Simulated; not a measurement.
# C₂H₂SSi with the probe H2O: a probe moved round a molecule

How does the energy of C₂H₂SSi (SMILES C1=CS[SiH]=1) with the probe H2O change over two coordinates at once? A grid of runs gives the map.

Computed with an electronic-structure code. Level: RKS PBE-D4/def2-SVPD.

**1. Where the work starts**

6 atoms, charge 0, spin multiplicity 1.

Atoms are counted from 1 here; the program's logs count them from 0.

Bond lengths: C1–C2 1.310 Å, C1–Si4 1.888 Å, C2–S3 1.835 Å, C2–H5 1.092 Å, Si4–H6 1.541 Å. Angles: C2–C1–Si4 131.0°, C1–C2–S3 80.0°, C1–C2–H5 149.1°, S3–C2–H5 130.9°, C1–Si4–H6 94.1°.

Geometry (Å):

```mol
C2H2SSi
  3D, bonds by distance, orders not assigned

  6  5  0  0  0  0  0  0  0  0999 V2000
    0.0921    0.1397   -0.6838 C   0  0
    0.5061   -1.0777   -0.4323 C   0  0
    0.0668   -0.5325    1.2641 S   0  0
   -1.2516    1.1852    0.1327 Si  0  0
    0.8738   -2.0369   -0.8014 H   0  0
   -0.2872    2.3221    0.5207 H   0  0
  1  2  8  0
  1  4  8  0
  2  3  8  0
  2  5  8  0
  4  6  8  0
M  END
```

This geometry comes from a loose relaxation at PBE in a small basis, which is not shown.

**4. The grid**

The probe is moved over a plane parallel to the molecule's main plane, 3.01 Å above it (x and y are the axes of that plane, centred on the molecule).

- x of the probe's H atom: 11 values from −3.40 to 3.40 Å
- y of the probe's H atom: 9 values from −2.72 to 2.72 Å

Nothing else is relaxed (molecule and probe rigid, the probe upright with H nearest the plane). Energies count from molecule and probe far apart, each relaxed in its own basis (no counterpoise correction). Points are written as (first, second).

The probe H2O moves over a plane: parallel to the molecule's main plane, 3.01 Å above it. The molecule is turned into the frame of its main axes, as the inputs below show.

(The set-up runs are not shown.)

**5. Grid point (0.00 Å, −1.36 Å)**

input.yaml

```yaml
crystal:
  periodic: [false, false, false]
  atoms:
    - { symbol: C, position_ang: [-0.011925, 0.792492, -0.198462] }
    - { symbol: C, position_ang: [-1.216346, 0.430001, 0.167314] }
    - { symbol: S, position_ang: [-0.443667, -1.217815, -0.070462] }
    - { symbol: Si, position_ang: [1.671938, -0.004678, 0.101611] }
    - { symbol: H, position_ang: [-2.213452, 0.710499, 0.511141] }
    - { symbol: H, position_ang: [1.99913, -0.149529, -1.396677] }
    - { symbol: H, position_ang: [0.0, -1.36, 3.01] }
    - { symbol: O, position_ang: [0.0, -1.36, 3.982107] }
    - { symbol: H, position_ang: [0.94142, -1.36, 4.22445] }
basis:
  gaussian: { orbitals: def2-SVPD }
hamiltonian:
  xc: pbe
  dispersion: d4
output:
  forces: true
```

The run is started by

```sh
$ dft run input.yaml --threads 1 --pin off --max-ram 2560MiB --backend cpu --events-out ev --progress --plain --runs-dir out
```

The session goes on with these runs: the other points that were computed.

Before running it: what results should come out? Wanted: lowest point; highest computed point; charge on the probe.

As calculated:

| quantity | value |
| --- | --- |
| lowest point | (0.00 Å, −1.36 Å), −1298 cm⁻¹ |
| highest computed point | (−3.40 Å, 1.36 Å), 1348 cm⁻¹ above the lowest |
| charge on the probe (e) | −0.034 at (−2.04 Å, 0.68 Å) to 0.049 at (0.00 Å, −0.68 Å); 0.034 at the lowest point |
| time for the whole task | 10 min on 1 thread, shared host |

**Reading.** The lowest computed point is at (0.00 Å, −1.36 Å), −1298 cm⁻¹ from molecule and probe far apart, each relaxed in its own basis (no counterpoise correction). The grid is coarse, so the lowest point of the scanned range may lie between grid points; coordinates that were held can hide deeper minima. The highest computed point, (−3.40 Å, 1.36 Å), lies 1348 cm⁻¹ above the lowest. Near the minimum the curvatures are about 0.046 and 0.085 eV/Å² along the soft and the stiff direction. No counterpoise correction was made.

Hardware for the timed run behind this: one thread of Arm Neoverse V2. The machine was shared with other jobs. The program was a development build.
